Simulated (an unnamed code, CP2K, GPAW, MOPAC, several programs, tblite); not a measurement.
# What cheap methods get right for Al2GaAs3, part 2 of 2

Al2GaAs3 is computed with 9 methods, up to r2SCAN.

Several programs; a static lattice, no spin polarisation. The steps go on from the part before.

**5. PBE/DZVP (small basis, CP2K 2026.2)**

A small atomic basis brings errors of its own in gap and pressure, and the grid adds noise to the pressure.

The input, run.inp:

```
&GLOBAL
 PROJECT run
 RUN_TYPE ENERGY_FORCE
 PRINT_LEVEL LOW
&END GLOBAL
&FORCE_EVAL
 METHOD QS
 STRESS_TENSOR ANALYTICAL
 &DFT
  BASIS_SET_FILE_NAME BASIS_MOLOPT
  POTENTIAL_FILE_NAME GTH_POTENTIALS
  &QS
   EXTRAPOLATION USE_GUESS
  &END QS
  &MGRID
   CUTOFF 500
   REL_CUTOFF 50
  &END MGRID
  &XC
   &XC_FUNCTIONAL PBE
   &END XC_FUNCTIONAL
  &END XC
  &KPOINTS
   SCHEME MONKHORST-PACK 5 5 5
   SYMMETRY F
   FULL_GRID F
  &END KPOINTS
  &SCF
   ADDED_MOS 12
   EPS_SCF 1e-6
   MAX_SCF 80
   &DIAGONALIZATION
   &END DIAGONALIZATION
   &MIXING
    METHOD BROYDEN_MIXING
    ALPHA 0.3
   &END MIXING
   &SMEAR
    METHOD FERMI_DIRAC
    ELECTRONIC_TEMPERATURE [K] 232
   &END SMEAR
   &PRINT
    &ITERATION_INFO
    &END ITERATION_INFO
   &END PRINT
  &END SCF
  &PRINT
   &BAND_STRUCTURE
    FILE_NAME bands.bs
    ADDED_MOS 6
    &KPOINT_SET
     UNITS B_VECTOR
     SPECIAL_POINT 0.00000000 0.00000000 0.00000000
     NPOINTS 0
    &END KPOINT_SET
    &KPOINT_SET
     UNITS B_VECTOR
     SPECIAL_POINT 0.00000000 0.00000000 0.50000000
     NPOINTS 0
    &END KPOINT_SET
    &KPOINT_SET
     UNITS B_VECTOR
     SPECIAL_POINT 0.25000000 0.25000000 0.25000000
     NPOINTS 0
    &END KPOINT_SET
    &KPOINT_SET
     UNITS B_VECTOR
     SPECIAL_POINT 0.00000000 0.50000000 0.00000000
     NPOINTS 0
    &END KPOINT_SET
    &KPOINT_SET
     UNITS B_VECTOR
     SPECIAL_POINT 0.50000000 0.50000000 -0.50000000
     NPOINTS 0
    &END KPOINT_SET
    &KPOINT_SET
     UNITS B_VECTOR
     SPECIAL_POINT 0.26391929 0.73608071 -0.26391929
     NPOINTS 0
    &END KPOINT_SET
    &KPOINT_SET
     UNITS B_VECTOR
     SPECIAL_POINT -0.26391929 0.26391929 0.26391929
     NPOINTS 0
    &END KPOINT_SET
    &KPOINT_SET
     UNITS B_VECTOR
     SPECIAL_POINT -0.02783859 0.02783859 0.50000000
     NPOINTS 0
    &END KPOINT_SET
    &KPOINT_SET
     UNITS B_VECTOR
     SPECIAL_POINT 0.50000000 0.50000000 -0.02783859
     NPOINTS 0
    &END KPOINT_SET
    &KPOINT_SET
     UNITS B_VECTOR
     SPECIAL_POINT 0.25000000 0.00000000 0.00000000
     NPOINTS 0
    &END KPOINT_SET
    &KPOINT_SET
     UNITS B_VECTOR
     SPECIAL_POINT 0.00000000 0.25000000 0.00000000
     NPOINTS 0
    &END KPOINT_SET
    &KPOINT_SET
     UNITS B_VECTOR
     SPECIAL_POINT 0.00000000 0.00000000 0.25000000
     NPOINTS 0
    &END KPOINT_SET
    &KPOINT_SET
     UNITS B_VECTOR
     SPECIAL_POINT 0.25000000 0.25000000 0.00000000
     NPOINTS 0
    &END KPOINT_SET
    &KPOINT_SET
     UNITS B_VECTOR
     SPECIAL_POINT 0.25000000 0.00000000 0.25000000
     NPOINTS 0
    &END KPOINT_SET
    &KPOINT_SET
     UNITS B_VECTOR
     SPECIAL_POINT 0.00000000 0.25000000 0.25000000
     NPOINTS 0
    &END KPOINT_SET
   &END BAND_STRUCTURE
  &END PRINT
 &END DFT
 &SUBSYS
  &CELL
   A 8.96726720 0.00000000 0.00000000
   B 7.17028096 5.38506749 0.00000000
   C -8.06877408 -2.69253375 2.83849042
  &END CELL
  &COORD
   SCALED
   Al 0.83344102 0.83344102 0.00000000
   As 0.25000000 0.75000000 0.50000000
   Al 0.16655898 0.16655898 -0.00000000
   As 0.58347124 0.08347124 0.50000000
   Ga 0.50000000 0.50000000 0.00000000
   As 0.91652876 0.41652876 0.50000000
  &END COORD
  &KIND Al
   BASIS_SET DZVP-MOLOPT-SR-GTH
   POTENTIAL GTH-PBE
  &END KIND
  &KIND As
   BASIS_SET DZVP-MOLOPT-SR-GTH
   POTENTIAL GTH-PBE
  &END KIND
  &KIND Ga
   BASIS_SET DZVP-MOLOPT-SR-GTH
   POTENTIAL GTH-PBE
  &END KIND
 &END SUBSYS
 &PRINT
  &STRESS_TENSOR
  &END STRESS_TENSOR
  &FORCES
  &END FORCES
 &END PRINT
&END FORCE_EVAL
```

Run with:

```console
cp2k.psmp -i run.inp
```

Standard output, cut to the lines that bear on the results:

```text
[...]
 CP2K| version string:                                       CP2K version 2026.2
[...]
                             - Atoms:                                          6
[...]
                             - Spherical basis functions:                     90
[...]
 Number of electrons:                                                         34
[...]
     1 NoMix/Diag. 0.30E+00     1.22783630       -98.0252182790 -9.80E+01
[...]
    14 Broy./Diag. 0.30E+00     0.00000030       -97.7616149762  7.45E-07
  *** SCF run converged in    14 steps ***
[...]
  Overlap energy of the core charge distribution:               0.00000000479217
  Self energy of the core charge distribution:               -149.26445846364916
  Core Hamiltonian energy:                                     40.85110003311752
  Hartree energy:                                              27.26924957674628
  Exchange-correlation energy:                                -16.61750612719547
  Electronic entropic energy:                                  -0.00000000000000
  Fermi energy:                                                 0.16625086808660
  Total energy:                                               -97.76161497618865
  Total energy (extrapolated to T->0):                        -97.76161497618865
[...]
 ENERGY| Total FORCE_EVAL ( QS ) energy [hartree]            -97.761613599501260
 FORCES| Atomic forces [hartree/bohr]
 FORCES|   Atom     x               y               z               |f|
 FORCES|      1  4.12642289E-05  3.15277595E-05  2.46398025E-05   5.74791794E-05
 FORCES|      2 -3.73538284E-05  1.11996511E-04 -1.11314866E-08   1.18061540E-04
 FORCES|      3 -5.19493841E-05  4.63888648E-07 -2.46571204E-05   5.75058892E-05
 FORCES|      4  1.92903966E-03  6.17441300E-04 -3.63365145E-06   2.02544834E-03
 FORCES|      5  3.26344211E-05 -9.78734563E-05 -5.25363813E-08   1.03170837E-04
 FORCES|      6 -1.91325850E-03 -6.64683819E-04  3.71464589E-06   2.02543242E-03
 FORCES| Sum     3.76591059E-07 -1.12781670E-06  8.69695152E-12
 FORCES| Total atomic force                                       1.18902958E-06
[...]
```

Gap 1.32 eV; pressure 3.4 GPa.

Further single points at scaled volumes (the reference cell, shape and fractional coordinates held; logs not shown):

```tsv
volume (Å³/atom)	energy (meV/atom, from the lowest)
20.10	163.5
21.47	59.1
22.84	11.1
24.22	0.0
25.59	17.7
```

A third-order Birch-Murnaghan fit gives V₀ = 23.97 Å³ an atom and B₀ = 59 GPa, with shape and fractional coordinates held.

**6. coarse PBE (low cutoff and mesh, the unnamed code)**

The input, input.yaml:

```yaml
crystal:
  lattice:
    - [-2.007115824, 2.007115824, 8.5061655931]
    - [2.007115824, -2.007115824, 8.5061655931]
    - [2.007115824, 2.007115824, -8.5061655931]
  atoms:
    - { symbol: Al, position: [0.8334410237, 0.8334410237, 0.0] }
    - { symbol: As, position: [0.25, 0.75, 0.5] }
    - { symbol: Al, position: [0.1665589763, 0.1665589763, 0.0] }
    - { symbol: As, position: [0.5834712437, 0.0834712437, 0.5] }
    - { symbol: Ga, position: [0.5, 0.5, 0.0] }
    - { symbol: As, position: [0.9165287563, 0.4165287563, 0.5] }
kpoints:
  mp_grid: { grid: [4, 4, 4] }
  band_path:
    path:
      - [0.0, 0.0, 0.0]
      - [0.0, 0.0, 0.5]
      - [0.25, 0.25, 0.25]
      - [0.0, 0.5, 0.0]
      - [0.5, 0.5, -0.5]
      - [0.2639192941, 0.7360807059, -0.2639192941]
      - [-0.2639192941, 0.2639192941, 0.2639192941]
      - [-0.0278385883, 0.0278385883, 0.5]
      - [0.5, 0.5, -0.0278385883]
    npoints: 1
hamiltonian:
  xc: pbe
scf:
  occupations: { method: fermi_dirac, width: 0.02 }
  n_extra_bands: 5
output:
  forces: true
  stress: true
  eigenvalues: true
basis:
  ecutwfc: 260
```

Run with:

```console
dft run input.yaml --threads 2 --pin off --max-ram 3686MiB --backend cpu --events-out ev --progress --plain --runs-dir out
```

Standard output:

```text
Warning: basis.ecutwfc = 260 eV is below the records' recommended 420 eV, and the density's cutoff is lower with it unless basis.ecutrho_ratio is high enough to keep the records' density cutoff: compare with a run at a higher cutoff
Warning: RAYON_NUM_THREADS=2 ignored (pool sized by the plan → 2); use --threads N
basis.fft_grid_basis auto: the FFT boxes are laid along the combinations [[1, 0, 1], [0, 1, 1], [0, 0, 1]] of the cell's own vectors, 4.014, 4.014 and 8.967 Å long. The dense box has 24×24×48 points. Along the cell's own vectors, as sized, it would have 48×48×48, 4.00 times as many. Of the 8 symmetry operations that the crystal satisfies within crystal.symmetry.tolerance (time reversal apart; of a slab, those that keep its plane) the dense box along the cell's own vectors carries 8, and the one as laid loses 6 of those. basis.fft_grid_basis: typed keeps the cell's own vectors: state it where this run's energies or levels are differenced outside the engine with another run's, or held beside a run that keeps those vectors.
scf.n_extra_bands = 5 over 32 filled bands (N_el = 64.0): the run solves 37 bands
Engine: dft, aarch64-unknown-linux-gnu
Pseudopotentials: kind: paw
Pseudopotential: Al, paw, valence charge 3, recommended cutoff 420 eV (normal), Al.paw
Pseudopotential: As, paw, valence charge 15, recommended cutoff 420 eV (normal), As.paw
Pseudopotential: Ga, paw, valence charge 13, recommended cutoff 420 eV (normal), Ga.paw
Functional definition: PBE
  parameter kappa = 0.804
  parameter beta = 0.06672455060314922
  exchange = pbe_x(kappa = kappa, mu = beta*pi^2/3)
  correlation = pbe_c(beta = beta)
Crystal: 6 atoms, lattice volume = 137.069 Å³
Basis set: ecut = 260 eV, 1299 PW (Γ), FFT grids on a1+a3, a2+a3, a3, exchange–correlation on 48×48×96 points (8 copies of the dense FFT grid, shifted against one another)
Bands: 37, of which v1, the nominal top of the filled ones, is band 32 counted from 1 (31 counted from 0)
Symmetry: 8 space group operations
Space group: I-4m2 (ITA 119), of the structure as read, at distance tolerance 5.2e-5 Å
k-points: 13 of 64 (time reversal used)
Non-local potential: Al, projectors of the file, l = 0: 2, l = 1: 2, l = 2: 1
Non-local potential: As, projectors of the file, l = 0: 2, l = 1: 2, l = 2: 3, l = 3: 1
Non-local potential: Ga, projectors of the file, l = 0: 2, l = 1: 2, l = 2: 3, l = 3: 1
PAW form: soft (Blöchl's): semilocal exchange-correlation on the pseudo side does not see the compensation charge
PAW one-centre angular grid: Al, 110 points (default); XC on 64 Gauss nodes
PAW one-centre angular grid: As, 590 points (default); XC on 64 Gauss nodes
PAW one-centre angular grid: Ga, 590 points (default); XC on 64 Gauss nodes
Initial density: superposition of atomic densities (neutral atoms: chi_scale 0, normalization atom), corrected by the library's trained network
Initial wavefunctions: pseudopotential atomic-orbital guess
Functional: x = pbe(κ = 0.804, μ = 0.2195149727645171), c = pbe(β = 0.06672455060314922)
SCF iter   1: F=—  HF=-19426.857760 eV  |F-HF|=—  |Δ(HF+E_count)|=         —  Δρ=3.41e-3  dr2=8.00e-3  ethr=1.77e-3  ⟨swp⟩=6.7  Hψ=1852  notcnv=0
preconditioner: auto → Resta (q_TF=auto, 2.403 Å⁻¹)  ε∞=3.8  [insulator: Δε(μ)=1.274 eV  Ē_g=11.025 eV  σ=0.020 eV  W_gap=1.00  n_scr=34 (ndim 8)  ℏωp=18.5 eV  f_vac=0.031  D(μ)=0.00/eV (n_scr^D=0)  ε∞_Penn≈3.8]
SCF iter   2: F=—  HF=-19426.662158 eV  |F-HF|=—  |Δ(HF+E_count)|=   1.96e-1  Δρ=5.60e-3  dr2=2.65e-2  ethr=1.25e-5  ⟨swp⟩=3.0  Hψ=1304  notcnv=0  defer=13
SCF iter   3: F=—  HF=-19426.657815 eV  |F-HF|=—  |Δ(HF+E_count)|=   4.34e-3  Δρ=2.32e-3  dr2=4.46e-3  ethr=1.25e-5  ⟨swp⟩=2.2  Hψ=938  notcnv=0  defer=13
SCF iter   4: F=—  HF=-19426.655617 eV  |F-HF|=—  |Δ(HF+E_count)|=   2.20e-3  Δρ=5.49e-4  dr2=3.30e-4  ethr=6.97e-6  ⟨swp⟩=2.0  Hψ=721  notcnv=0  defer=13
SCF iter   5: F=—  HF=-19426.655429 eV  |F-HF|=—  |Δ(HF+E_count)|=   1.88e-4  Δρ=1.51e-4  dr2=1.99e-5  ethr=5.15e-7  ⟨swp⟩=2.0  Hψ=884  notcnv=0  defer=13
SCF iter   6: F=—  HF=-19426.655873 eV  |F-HF|=—  |Δ(HF+E_count)|=   4.43e-4  Δρ=3.62e-5  dr2=2.62e-6  ethr=3.11e-8  ⟨swp⟩=2.1  Hψ=755  notcnv=0  defer=13
SCF iter   7: F=—  HF=-19426.655874 eV  |F-HF|=—  |Δ(HF+E_count)|=   1.15e-6  Δρ=9.28e-6  dr2=1.69e-7  ethr=4.09e-9  ⟨swp⟩=2.0  Hψ=689  notcnv=0  defer=13
SCF iter   8: F=-19426.655874 eV  HF=-19426.655874 eV  |F-HF|=1.83e-8  |Δ(HF+E_count)|=   2.27e-7  Δρ=2.94e-6  dr2=1.54e-8  ethr=1.56e-10  ⟨swp⟩=8.5  Hψ=1756  notcnv=0
SCF 1 converged in 8 iterations: F = -19426.655874 eV  dr2 = 1.54e-8
NSCF: frozen V_eff on 9 k-points
SCF converged after 8 iterations
Free energy (F): -19426.655874 eV
Harris-Foulkes:  -19426.655874 eV  (|F-HF|=1.83e-8)
Internal energy: -19426.655874 eV  (E = F + TS)
E sigma→0 (E₀):  -19426.655874 eV
Fermi energy:    7.514330 eV
--- Per-component energies (eV) ---
  E_band       = -886.159483
  E_kinetic    = 472.712437
  E_local      = -8732.832111  (includes V_loc(G=0)·N_el)
  E_nonlocal   = -1527.618374
  E_hartree    = 4529.758794
  E_xc         = -385.927018
  E_vxc        = -353.381147  (∫ρ·V_xc dr)
  E_paw        = -8466.844788  (= ΣΔE_a)
  E_vpaw       = 195.457430  (= ΣTr[D̂ρ^β])
  E_aug_tail   = -0.019493  (compensation charges beyond the density's cutoff)
  E_ewald      = -5315.885320
  E_smearing   = -0.000000  (= −TS)
  E_closure    = 0.000000  (closes the sum)
  Σ components = -19426.655874   (vs F -19426.655874, Δ=0.00e0)
--- Forces (eV/Å), atoms counted from 1 ---
  atom   1  Al     0.00000000     0.00000000    -0.00320379
  atom   2  As    -0.00000000    -0.00000000     0.00000000
  atom   3  Al     0.00000000     0.00000000     0.00320379
  atom   4  As    -0.00000000    -0.00000000     0.06147753
  atom   5  Ga     0.00000000    -0.00000000    -0.00000000
  atom   6  As     0.00000000     0.00000000    -0.06147753
  max |Σ_I F_I| component: 1.39e-17 eV/Å
--- Stress (GPa, compression-positive) ---
        2.666148      -0.000000       0.000000
       -0.000000       2.666148      -0.000000
        0.000000      -0.000000       1.795485
  P = ⅓ Tr σ = 2.3759 GPa (23.759 kbar)
--- Band table (eV; the first three rows and the last of 13) ---
[... 4 lines left out ...]
```

Run time: 2.9 s. Hardware: 2 threads of Arm Neoverse V1, shared host; peak memory 0.32 GiB.

Gap 1.27 eV; pressure 2.4 GPa.

Further single points at scaled volumes (the reference cell, shape and fractional coordinates held; logs not shown):

```tsv
volume (Å³/atom)	energy (meV/atom, from the lowest)
21.02	69.9
21.93	25.5
22.84	4.8
23.76	0.0
24.67	3.5
25.59	35.4
```

No fit is made from these points.

**7. GLLB-SC (model potential, GPAW 26.7.0)**

GLLB-SC adds a derivative discontinuity to the Kohn-Sham gap; it has no energy to relax with.

The input, run.py:

```python
import json
from ase import Atoms
from gpaw import GPAW, PW, FermiDirac

atoms = Atoms(['Al', 'As', 'Al', 'As', 'Ga', 'As'],
              cell=[[-2.00711582, 2.00711582, 8.50616559], [2.00711582, -2.00711582, 8.50616559], [2.00711582, 2.00711582, -8.50616559]],
              scaled_positions=[[0.833441024, 0.833441024, 0.0], [0.25, 0.75, 0.5], [0.166558976, 0.166558976, 0.0], [0.583471244, 0.083471244, 0.5], [0.5, 0.5, 0.0], [0.916528756, 0.416528756, 0.5]],
              pbc=True)
calc = GPAW(mode=PW(400), xc='GLLBSC', kpts={'size': (6, 6, 6), 'gamma': True},
            occupations=FermiDirac(0.02), maxiter=100, legacy_gpaw=True, txt='gpaw.txt')
atoms.calc = calc
res = {'energy': atoms.get_potential_energy(force_consistent=True)}
res['electrons'] = calc.get_number_of_electrons()
res['k'] = calc.get_ibz_k_points().tolist()
res['levels'] = [calc.get_eigenvalues(kpt=i).tolist() for i in range(len(res['k']))]
points = [[0.0, 0.0, 0.0], [0.0, 0.0, 0.5], [0.25, 0.25, 0.25], [0.0, 0.5, 0.0], [0.5, 0.5, -0.5], [0.263919, 0.736081, -0.263919], [-0.263919, 0.263919, 0.263919], [-0.027839, 0.027839, 0.5], [0.5, 0.5, -0.027839]]
bands = calc.fixed_density(kpts=points, symmetry='off', nbands=round(res['electrons']) // 2 + 6, convergence={'bands': -2}, txt='bands.txt')
res['points'] = [bands.get_eigenvalues(kpt=i).tolist() for i in range(len(points))]
homo, lumo = bands.get_homo_lumo()
potential = calc.hamiltonian.xc.response.calculate_discontinuity_potential(homo, lumo)
res['discontinuity'] = bands.hamiltonian.xc.response.calculate_discontinuity(potential)
json.dump(res, open('results.json', 'w'))
print('free energy (eV):', round(res['energy'], 5))
```

Run with:

```console
python run.py
```

Standard output, cut to the lines that bear on the results:

```text
[...]
  mode: {ecut: 400.0,
[...]
    cutoffs:
[...]
  Cutoff energy: 400.000 eV
[...]
  Total Charge: 0.000000
[...]
Number of atoms: 6
[...]
Number of bands in calculation: 19
Number of valence electrons: 24
[...]
iter:   1   -28.749963
[...]
iter:  15   -28.723532c  -7.90c -4.20c
Converged after 15 iterations.
Dipole moment: (-4.168739, 4.168739, 0.000000) |e|*Ang
Energy contributions relative to reference atoms: (reference = -250399.435943)
Kinetic:       +118.197990
Potential:     -105.991089
External:        +0.000000
XC:             -41.432422
Entropy (-ST):   -0.000000
Local:           +0.501990
SIC:             +0.000000
--------------------------
Free energy:    -28.723532
Extrapolated:   -28.723532
GLLBSC response reference energy: 3.69444 eV (from HOMO)
[...]
 Kpt  Band  Eigenvalues  Occupancy
  0    10      3.69463    2.00000
  0    11      3.69463    2.00000
  0    12      5.28001    0.00000
  0    13      5.92407    0.00000
  1    10      2.88164    2.00000
  1    11      2.88794    2.00000
  1    12      6.84454    0.00000
  1    13      7.25635    0.00000
Fermi level: 4.91445
Gap: 1.585 eV
Transition (v -> c):
  (s=0, k=0, n=11, [0.00, 0.00, 0.00]) -> (s=0, k=0, n=12, [0.00, 0.00, 0.00])
No difference between direct/indirect transitions
free energy (eV): -28.72353
```

Kohn-Sham gap 1.59 eV; with the derivative discontinuity of 0.62 eV the gap is 2.20 eV.

**8. r2SCAN (plane waves, the unnamed code)**

input.yaml, as its differences from that of step 6:

```diff
@@ -13,3 +13,3 @@
 kpoints:
-  mp_grid: { grid: [4, 4, 4] }
+  mp_grid: { grid: [10, 10, 10] }
   band_path:
@@ -27,5 +27,5 @@
 hamiltonian:
-  xc: pbe
+  xc: r2scan
 scf:
-  occupations: { method: fermi_dirac, width: 0.02 }
+  occupations: { method: fixed }
   n_extra_bands: 5
@@ -35,3 +35 @@
   eigenvalues: true
-basis:
-  ecutwfc: 260
```

Run with:

```console
dft run input.yaml --threads 2 --pin off --max-ram 3686MiB --backend cpu --events-out ev --progress --plain --runs-dir out
```

Standard output, cut to the lines that bear on the results:

```text
Warning: RAYON_NUM_THREADS=2 ignored (pool sized by the plan → 2); use --threads N
[...]
scf.n_extra_bands = 5 over 32 filled bands (N_el = 64.0): the run solves 37 bands
[...]
Pseudopotentials: kind: paw
Pseudopotential: Al, paw, valence charge 3, recommended cutoff 500 eV (meta_gga), Al.paw
Pseudopotential: As, paw, valence charge 15, recommended cutoff 500 eV (meta_gga), As.paw
Pseudopotential: Ga, paw, valence charge 13, recommended cutoff 500 eV (meta_gga), Ga.paw
Functional definition: r2SCAN
[...]
Crystal: 6 atoms, lattice volume = 137.069 Å³
Basis set: ecut = 500 eV, 3519 PW (Γ), FFT grids on a1+a3, a2+a3, a3, exchange–correlation on 120×120×288 points (64 copies of the dense FFT grid, shifted against one another)
Bands: 37, of which v1, the nominal top of the filled ones, is band 32 counted from 1 (31 counted from 0)
Symmetry: 8 space group operations
[...]
SCF iter   8: F=-19468.229068 eV  HF=-19468.229068 eV  |F-HF|=8.11e-10  |Δ(HF+E_count)|=   9.36e-8  Δρ=2.27e-6  dr2=1.03e-8  dr2_τ=1.38e-10  ethr=1.56e-10  ⟨swp⟩=11.5  Hψ=17922  notcnv=0
[...]
NSCF: frozen V_eff on 9 k-points
SCF converged after 8 iterations
Free energy (F): -19468.229068 eV
[...]
E sigma→0 (E₀):  -19468.229068 eV
Fermi energy:    6.644408 eV
[...]
--- Forces (eV/Å), atoms counted from 1 ---
  atom   1  Al     0.00000000     0.00000000    -0.00040297
  atom   2  As    -0.00000000    -0.00000000     0.00000000
  atom   3  Al     0.00000000     0.00000000     0.00040297
  atom   4  As    -0.00000000    -0.00000000    -0.00043729
  atom   5  Ga     0.00000000     0.00000000    -0.00000000
  atom   6  As    -0.00000000     0.00000000     0.00043729
[...]
--- Stress (GPa, compression-positive) ---
       -0.006054      -0.000000       0.000000
       -0.000000      -0.006054       0.000000
        0.000000       0.000000       0.009741
  P = ⅓ Tr σ = -0.0008 GPa (-0.008 kbar)
--- Band table (eV; the first three rows and the last of 102) ---
[...]
```

Wall time 66 s (2 threads of Arm Neoverse V1, shared host); peak memory 0.88 GiB.

Gap 1.75 eV; pressure 0.0 GPa.

An earlier relaxation at this level, not shown, gives 22.84 Å³ an atom.

Further single points at scaled volumes (its own cell, shape and fractional coordinates held; logs not shown):

```tsv
volume (Å³/atom)	energy (meV/atom, from the lowest)
21.47	21.4
22.16	5.1
22.84	0.0
23.53	4.6
24.22	17.3
```

A third-order Birch-Murnaghan fit gives V₀ = 22.84 Å³ an atom and B₀ = 75 GPa, with shape and fractional coordinates held.

**9. All methods side by side**

Run the same way but not shown above: PBE/SZV, PBE.

Gap and time are those of the single point on the reference cell; the volume comes from each method's relaxation, or else from its energy curve; the modulus is at fixed shape. Times are rough (shared host). GLLB-SC's gap includes its derivative discontinuity.

```tsv
method	kind	gap (eV)	volume (Å³/atom)	B₀ (GPa)	atoms computed	CPU time
PM7	semi-empirical	5.61	–	–	108	–
GFN1-xTB (tblite)	tight binding	0.45	22.64	55	108	–
GFN2-xTB (tblite)	tight binding	1.90	24.50	50	108	–
PBE/DZVP	small basis	1.32	23.97	59	6	–
PBE/SZV	small basis	1.71	24.77	59	6	–
coarse PBE	low cutoff and mesh	1.27	–	–	6	5.5 s
GLLB-SC	model potential	2.20	–	–	6	–
PBE	plane waves	1.30	23.57	65	6	67 s
r2SCAN	plane waves	1.75	22.84	75	6	2.2 min
```

**10. Outcome**

What follows sums up all 2 parts.

```
                                               quantity                                                          value
                                                 r2SCAN                          gap 1.75 eV, 22.84 Å³/atom, B₀ 75 GPa
         gap: nearest and farthest of the other methods                             PBE/SZV (-0.05 eV), PM7 (+3.85 eV)
      volume: nearest and farthest of the other methods                   GFN1-xTB (tblite) (-0.9 %), PBE/SZV (+8.4 %)
bulk modulus: nearest and farthest of the other methods  PBE/DZVP, PBE/SZV (about 21 % off); GFN2-xTB (tblite) (-33 %)
```

**Reading.** Among the 7 methods compared for the gap (full PBE left aside), PBE/SZV is nearest to r2SCAN and PM7 farthest. Among the 4 methods compared for the volume (full PBE left aside), GFN1-xTB (tblite) is nearest to r2SCAN and PBE/SZV farthest. For the bulk modulus (full PBE left aside), PBE/DZVP, PBE/SZV tie for nearest to r2SCAN; GFN2-xTB (tblite) is farthest. A minimal basis or a coarse cutoff and mesh shifts results by its own error, so closeness to r2SCAN can be chance. Cluster runs see only the k-points that fold onto the zone centre, so their gaps can miss the band edges. GLLB-SC is compared with its derivative discontinuity added. No volume is given for PM7, coarse PBE, which can hide a larger miss. r2SCAN is a yardstick, not the truth: it usually gives gaps below the measured ones.
